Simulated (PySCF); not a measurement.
**C3H5SSe (SMILES [CH2]C(=S)C[SeH]) at 4 levels**

Wanted: a comparison of 4 runs (UHF/3-21G, UM06-2X/3-21G, UBP86/def2-SVP, UPBE0/def2-SVP) of C3H5SSe. Input form: a Python script.

Program for the calculation: PySCF 2.14.0.

**1. The structure to begin with**

C3H5SSe: 10 atoms, total charge 0, spin state doublet. As SMILES, `[CH2]C(=S)C[SeH]`. Geometry: a GFN2-xTB relaxation, a rough one for these elements and not checked as a minimum. This is one conformer, not always the lowest.

Bond lengths: C1–C2 1.341 Å, C2–S3 1.723 Å, C2–C4 1.494 Å, C4–Se5 1.983 Å, C1–H6 1.078 Å, C1–H7 1.074 Å, C4–H8 1.091 Å, C4–H9 1.091 Å, Se5–H10 1.450 Å. Some angles: C1–C2–S3 121.8°, C1–C2–C4 121.8°, S3–C2–C4 116.4°, C2–C4–Se5 112.0°, C2–C1–H6 121.3°, C2–C1–H7 121.4°, C2–C4–H8 111.6°, C2–C4–H9 111.4°, Se5–C4–H8 104.5°, Se5–C4–H9 107.0°.

**2. Energy and gradient at UHF/3-21G (run 1)**

File run.py:

```python
# [CH2]C(=S)C[SeH]
from pyscf import gto, scf

mol = gto.Mole()
mol.atom = '''
C        1.173210      -0.223260       0.905120
C        0.219280      -0.723490       0.105700
S        0.389340      -2.255450      -0.663430
C       -1.046910       0.020380      -0.170260
Se      -0.875610       1.222480      -1.737950
H        1.053810       0.732910       1.387630
H        2.080030      -0.765150       1.100770
H       -1.860910      -0.656570      -0.433430
H       -1.337360       0.641850       0.678370
H        0.205130       2.006310      -1.172510
'''
mol.basis = '3-21g'
mol.verbose = 4
mol.max_memory = 1860
mol.spin = 1
mol.build()

mf = scf.UHF(mol)
mf.conv_tol = 1e-10
mf.kernel()
if not mf.converged:
    mf = mf.newton().run(mf.mo_coeff, mf.mo_occ)

e_tot = mf.e_tot
print('Final energy', e_tot)
grad = mf.nuc_grad_method().kernel()
mf.analyze()
```

On the command line:

```
$ OMP_NUM_THREADS=1 python run.py
```

Output:

```text
PySCF version 2.14.0

[... 135 lines left out ...]
Final energy -2899.8745137450783
[... 13 lines left out ...]
Nuclear Repulsion Energy =             372.908592507584160
[... 1 line left out ...]
Two-electron Energy =                 1504.426268898717808
[... 1 line left out ...]
DFT Exchange-Correlation Energy =     -127.710735574271212
[... 4 lines left out ...]
MO #2   energy= -91.3231086345263  | -91.3145465616175  occ= 1 | 1
[... 2 lines left out ...]
MO #72  energy= 2.12333249430529   | 2.11882746194008   occ= 0 | 0
[... 101 lines left out ...]
Dipole moment(X, Y, Z, Debye):  0.44166,  1.48448,  2.25476
```

Run time: 4.2 s. Hardware: 1 thread of Intel Xeon Platinum 8488C (Sapphire Rapids), shared host; peak memory 0.14 GiB.

**3. Energy and gradient at UM06-2X/3-21G (run 2)**

File geometry.xyz:

```xyz
10

C      1.173210    -0.223260     0.905120
C      0.219280    -0.723490     0.105700
S      0.389340    -2.255450    -0.663430
C     -1.046910     0.020380    -0.170260
Se    -0.875610     1.222480    -1.737950
H      1.053810     0.732910     1.387630
H      2.080030    -0.765150     1.100770
H     -1.860910    -0.656570    -0.433430
H     -1.337360     0.641850     0.678370
H      0.205130     2.006310    -1.172510
```

File input.py:

```python
# [CH2]C(=S)C[SeH]
import pyscf.grad
from pyscf import gto, dft

mol = gto.M(
    atom='geometry.xyz',
    basis='3-21g',
    spin=1,
    verbose=4,
    max_memory=1860,
)

mf = dft.UKS(mol)
mf.xc = 'm06-2x'
mf.grids.level = 5
mf.conv_tol = 1e-10
mf.kernel()
if not mf.converged:
    mf = mf.newton().run(mf.mo_coeff, mf.mo_occ)

e_tot = mf.e_tot
print('E(%s) = %.9f' % ('M06-2X', e_tot))
grad = mf.Gradients().kernel()
dip = mf.dip_moment()
pop, q = mf.mulliken_pop()
```

On the command line:

```
$ OMP_NUM_THREADS=1 python input.py
```

Output:

```text
PySCF version 2.14.0

[... 60 lines left out ...]
WARN: HOMO -0.262651295223353 >= LUMO -0.262651295223352
[... 78 lines left out ...]
converged SCF energy = -2903.0204395007  <S^2> = 0.76898803  2S+1 = 2.0188987
[... 2 lines left out ...]
******** <class 'pyscf.grad.uks.Gradients'> for <class 'pyscf.dft.uks.UKS'> ********
unit = Eh/Bohr
grid_response = False
--------------- UKS gradients ---------------
         x                y                z
0 C    -0.0046789164    -0.0018541699    -0.0057057986
1 C     0.0128060480    -0.0112062172    -0.0007409475
2 S    -0.0076603772     0.0247105485     0.0112731213
[... 6 lines of this table left out ...]
9 H    -0.0127810182    -0.0079219397    -0.0083590068
----------------------------------------------
Dipole moment(X, Y, Z, Debye):  0.55417,  1.78361,  2.32585
 ** Mulliken pop       alpha | beta **
pop of  0 C 1s        0.99345 | 0.99325
pop of  0 C 2s        0.20770 | 0.20324
pop of  0 C 3s        0.49088 | 0.47154
[... 69 lines of this table left out ...]
In total            37.00000 | 36.00000
 ** Mulliken atomic charges   ( Nelec_alpha | Nelec_beta ) **
charge of  0C =     -0.29111  (     3.35274      2.93837 )
charge of  1C =     -0.44972  (     3.13416      3.31556 )
charge of  2S =      0.24130  (     8.28347      7.47523 )
[... 6 lines of this table left out ...]
charge of  9H =      0.00678  (     0.49666      0.49656 )
```

Wall time 83 s (1 thread of Intel Xeon Platinum 8488C (Sapphire Rapids), shared host); peak memory 0.74 GiB.

Run 3 isn't shown in full; the table further down has it.

**4. Energy and gradient at UPBE0/def2-SVP (run 4)**

File job.py:

```python
import pyscf.grad
from pyscf import gto, dft

system = gto.M(
    atom='''
C      2.217046    -0.421900     1.710429
C      0.414379    -1.367198     0.199744
S      0.735746    -4.262183    -1.253701
C     -1.978373     0.038513    -0.321745
Se    -1.654663     2.310152    -3.284250
H      1.991412     1.384999     2.622241
H      3.930687    -1.445924     2.080154
H     -3.516610    -1.240737    -0.819064
H     -2.527244     1.212921     1.281934
H      0.387640     3.791376    -2.215723
''',
    verbose=4,
    unit='bohr',
    spin=1,
    basis='def2-svp',
    max_memory=1860,
)

mf = dft.UKS(system, xc='pbe0')
mf.conv_tol = 1e-10
mf.grids.level = 5
mf.kernel()
if not mf.converged:
    mf = mf.newton().run(mf.mo_coeff, mf.mo_occ)

energy = mf.e_tot
print('E(%s) = %.9f' % ('PBE0', energy))
grad = mf.Gradients().kernel()
mf.analyze()
```

On the command line:

```
$ OMP_NUM_THREADS=1 python job.py
```

Output:

```text
PySCF version 2.14.0

[... 135 lines left out ...]
converged SCF energy = -2915.94136550867  <S^2> = 0.78229309  2S+1 = 2.0320365
[... 15 lines left out ...]
Nuclear Repulsion Energy =             372.908584856254208
[... 1 line left out ...]
Two-electron Energy =                 1503.976897119098339
[... 1 line left out ...]
DFT Exchange-Correlation Energy =     -130.399752262678930
[... 4 lines left out ...]
MO #2   energy= -89.0025523413458  | -88.9983110578727  occ= 1 | 1
[... 2 lines left out ...]
MO #117 energy= 3.42190503303681   | 3.42147182619504   occ= 0 | 0
[... 146 lines left out ...]
Dipole moment(X, Y, Z, Debye):  0.40790,  1.49075,  2.04661
```

It took 95 s on 1 thread of Intel Xeon Platinum 8488C (Sapphire Rapids), shared host; peak memory 1.2 GiB.

**5. All runs side by side**

```
run           level  integration grid   energy (Eh)  dipole moment (D)  HOMO energy (eV)  LUMO energy (eV)  wall time
  1       UHF/3-21G                 –  -2899.874514               2.74             -9.17              0.53      4.2 s
  2   UM06-2X/3-21G                 5  -2903.020440               2.98             -7.51             -3.15       83 s
  3  UBP86/def2-SVP                 5  -2916.817954               2.52             -5.22             -4.90       82 s
  4  UPBE0/def2-SVP                 5  -2915.941366               2.56             -6.45             -3.80       95 s
```

**6. Outcome**

| quantity | value |
| --- | --- |
| run 4: total energy | -2915.94137 Eh |
| run 4: dipole moment | 2.56 D |
| run 4: HOMO energy (highest over α and β) | -6.45 eV |
| run 4: LUMO energy (lowest over α and β) | -3.80 eV |
| run 4: ⟨S²⟩ | 0.782 |
| run 4: largest force on an atom | 1.834 eV/Å |

What this shows: The dipole moment (its size) runs from 2.52 D (UBP86/def2-SVP) to 2.98 D (UM06-2X/3-21G). The two ends differ in method and basis. Totals of different functionals can't be ranked against each other. Spin contamination of the reference: run 1 ⟨S²⟩ = 0.96. All runs together took 4.4 min, the longest 95 s.
